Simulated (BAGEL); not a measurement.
**CH4BFO (SMILES COBF) at HF/6-31G(d) (density fitting with qzvpp-jkfit, spherical functions)**

What is the vertical ionisation energy of CH4BFO at HF/6-31G* (density fitting with qzvpp-jkfit, spherical functions)? 

Program for the calculation: BAGEL 1.2.2.

5 further runs of the same task are left out: 3 that didn't finish, 2 set aside as unsound or not needed.

### Step 1. The molecule

The species is CH4BFO (8 atoms), meant as a singlet with charge 0. As SMILES, `COBF`. The coordinates come from a PBE0-D4/def2-TZVP relaxation. This is one conformer, not always the lowest.

Bond lengths: C1–O2 1.413 Å, O2–B3 1.339 Å, B3–F4 1.325 Å, C1–H5 1.093 Å, C1–H6 1.091 Å, C1–H7 1.091 Å, B3–H8 1.199 Å. Angles: C1–O2–B3 121.8°, O2–B3–F4 117.6°, O2–C1–H5 111.6°, O2–C1–H6 108.9°, O2–C1–H7 108.9°, O2–B3–H8 123.0°, F4–B3–H8 119.3°, H5–C1–H6 109.3°, H5–C1–H7 109.3°, H6–C1–H7 108.8°.

### Step 2. The energy at HF/6-31G(d) (density fitting with qzvpp-jkfit, spherical functions)

The input, hf.json:

```json
{ "bagel": [

{
  "title": "molecule",
  "basis": "6-31gs.json",
  "df_basis": "qzvpp-jkfit",
  "angstrom": true,
  "geometry": [
    { "atom": "C", "xyz": [      -0.192200,       1.053800,      -0.054400 ] },
    { "atom": "O", "xyz": [       0.124300,      -0.158000,      -0.708000 ] },
    { "atom": "B", "xyz": [       0.270900,      -1.305800,      -0.034500 ] },
    { "atom": "F", "xyz": [       0.567600,      -2.393000,      -0.730600 ] },
    { "atom": "H", "xyz": [      -0.296900,       0.914100,       1.025000 ] },
    { "atom": "H", "xyz": [      -1.128700,       1.440000,      -0.460100 ] },
    { "atom": "H", "xyz": [       0.601100,       1.777800,      -0.248400 ] },
    { "atom": "H", "xyz": [       0.145900,      -1.386100,       1.155100 ] }
  ]
},

{ "title": "hf", "charge": 0 },

{ "title": "print", "file": "orbitals.molden", "orbitals": true }

]}
```

The basis set 6-31G* is read from a file made from the Basis Set Exchange's data (not shown).

Command:

```console
BAGEL_NUM_THREADS=1 BAGEL hf.json > hf.out
```

Standard output:

```text
* using 1 threads per process

  ===============================================================
  ===============================================================

  *** Geometry ***

  { "atom" : "C", "xyz" : [     -0.363205,      1.991393,     -0.102801 ] },
  { "atom" : "O", "xyz" : [      0.234893,     -0.298577,     -1.337926 ] },
  { "atom" : "B", "xyz" : [      0.511927,     -2.467604,     -0.065196 ] },
  { "atom" : "F", "xyz" : [      1.072609,     -4.522115,     -1.380634 ] },
  { "atom" : "H", "xyz" : [     -0.561060,      1.727399,      1.936969 ] },
  { "atom" : "H", "xyz" : [     -2.132934,      2.721206,     -0.869463 ] },
  { "atom" : "H", "xyz" : [      1.135914,      3.359555,     -0.469408 ] },
  { "atom" : "H", "xyz" : [      0.275711,     -2.619349,      2.182823 ] },

  Number of auxiliary basis functions:      376

  Since a DF basis is specified, we compute 2- and 3-index integrals:
    o Being stored without compression. Storage requirement is 0.012 GB

  Number of basis functions:       64
  Number of electrons      :       32

    * METHOD: MOLECULE                             0.11

  *** RHF ***

  === Nuclear Repulsion ===
   113.0612883625

      * DIIS with orbital gradients will be used.

  === RHF iteration (6-31gs.json) ===
      0       -239.08659209          0.02540480           0.03
      1       -239.21755992          0.01569871           0.02
      2       -239.27781072          0.00178837           0.02
      3       -239.27896740          0.00037776           0.02
      4       -239.27900848          0.00011361           0.02
      5       -239.27901282          0.00002213           0.03
      6       -239.27901304          0.00000716           0.03
      7       -239.27901307          0.00000198           0.03
      8       -239.27901307          0.00000060           0.03
      9       -239.27901307          0.00000020           0.02
     10       -239.27901307          0.00000008           0.02
     11       -239.27901307          0.00000003           0.03
     12       -239.27901307          0.00000001           0.02
    * SCF iteration converged.

    * Permanent dipole moment:
           (    0.241092,    -0.846642,    -0.625366) a.u.

    * METHOD: HF                                   0.42

    * METHOD: PRINT                                0.01

  ===============================================================
```

Run time: 0.7 s. Hardware: 1 thread of Arm Neoverse V2, shared host.

### Step 3. The doublet cation, same level

The input, input.json:

```json
{ "bagel": [

{
  "title": "molecule",
  "basis": "6-31gs.json",
  "df_basis": "qzvpp-jkfit",
  "angstrom": true,
  "geometry": [
    { "atom": "C", "xyz": [   -0.192200,    1.053800,   -0.054400 ] },
    { "atom": "O", "xyz": [    0.124300,   -0.158000,   -0.708000 ] },
    { "atom": "B", "xyz": [    0.270900,   -1.305800,   -0.034500 ] },
    { "atom": "F", "xyz": [    0.567600,   -2.393000,   -0.730600 ] },
    { "atom": "H", "xyz": [   -0.296900,    0.914100,    1.025000 ] },
    { "atom": "H", "xyz": [   -1.128700,    1.440000,   -0.460100 ] },
    { "atom": "H", "xyz": [    0.601100,    1.777800,   -0.248400 ] },
    { "atom": "H", "xyz": [    0.145900,   -1.386100,    1.155100 ] }
  ]
},
{
  "title": "uhf",
  "charge": 1,
  "nopen": 1
},
{
  "title": "print",
  "file": "orbitals.molden",
  "orbitals": true
}

]}
```

The basis set 6-31G* is read from a file made from the Basis Set Exchange's data (not shown).

Command:

```console
BAGEL_NUM_THREADS=1 BAGEL input.json > input.out
```

Standard output:

```text
* using 1 threads per process

  ===============================================================
  ===============================================================

  *** Geometry ***

  { "atom" : "C", "xyz" : [     -0.363205,      1.991393,     -0.102801 ] },
  { "atom" : "O", "xyz" : [      0.234893,     -0.298577,     -1.337926 ] },
  { "atom" : "B", "xyz" : [      0.511927,     -2.467604,     -0.065196 ] },
  { "atom" : "F", "xyz" : [      1.072609,     -4.522115,     -1.380634 ] },
  { "atom" : "H", "xyz" : [     -0.561060,      1.727399,      1.936969 ] },
  { "atom" : "H", "xyz" : [     -2.132934,      2.721206,     -0.869463 ] },
  { "atom" : "H", "xyz" : [      1.135914,      3.359555,     -0.469408 ] },
  { "atom" : "H", "xyz" : [      0.275711,     -2.619349,      2.182823 ] },

  Number of auxiliary basis functions:      376

  Since a DF basis is specified, we compute 2- and 3-index integrals:
    o Being stored without compression. Storage requirement is 0.012 GB

  Number of basis functions:       64
  Number of electrons      :       32

    * METHOD: MOLECULE                             0.12

  *** Open-shell HF ***

  === Nuclear Repulsion ===
   113.0612883625

      * DIIS with orbital gradients will be used.

  === UHF iteration (6-31gs.json) ===
      0       -238.63593409          0.04915717           0.05
      1       -238.77312521          0.03413364           0.05
      2       -238.82305246          0.02127173           0.05
      3       -238.85957883          0.00463898           0.05
      4       -238.86779505          0.00356296           0.05
      5       -238.87530955          0.00248866           0.05
      6       -238.87900387          0.00213180           0.05
      7       -238.87962105          0.00042219           0.05
      8       -238.87969439          0.00005671           0.05
      9       -238.87970133          0.00002079           0.05
     10       -238.87970413          0.00001023           0.05
     11       -238.87970493          0.00000475           0.05
     12       -238.87970515          0.00000237           0.05
     13       -238.87970523          0.00000096           0.05
     14       -238.87970525          0.00000031           0.05
     15       -238.87970525          0.00000015           0.05
     16       -238.87970526          0.00000009           0.05
     17       -238.87970526          0.00000008           0.05
     18       -238.87970526          0.00000007           0.05
     19       -238.87970526          0.00000007           0.05
     20       -238.87970526          0.00000006           0.05
     21       -238.87970526          0.00000006           0.05
     22       -238.87970526          0.00000004           0.06
     23       -238.87970526          0.00000003           0.05
     24       -238.87970526          0.00000002           0.05
     25       -238.87970526          0.00000001           0.05
     26       -238.87970526          0.00000001           0.05
    * SCF iteration converged.

    * S^2 (UHF) is 0.7607

    * Permanent dipole moment:
           (    0.454781,    -1.910363,    -0.664636) a.u.

    * METHOD: UHF                                  1.50

    * METHOD: PRINT                                0.01

  ===============================================================
```

Wall time 1.8 s (1 thread of Arm Neoverse V2, shared host).

### Step 4. Summary of results

Level: HF/6-31G* (density fitting with qzvpp-jkfit, spherical functions).

```
                                          quantity          value
                      singlet CH4BFO: total energy  -239.27901 Eh
                     singlet CH4BFO: dipole moment         2.74 D
                       singlet CH4BFO: HOMO energy      -13.08 eV
                       singlet CH4BFO: LUMO energy        5.08 eV
                     singlet CH4BFO: HOMO–LUMO gap       18.16 eV
                      doublet cation: total energy  -238.87971 Eh
                              doublet cation: ⟨S²⟩          0.761
vertical ionisation energy (to the doublet cation)      10.866 eV
```

**Reading.** Removing an electron at fixed nuclei costs 10.87 eV (251 kcal/mol). The negative HOMO energy of the first species, 13.08 eV, lies 2.22 eV above that difference.
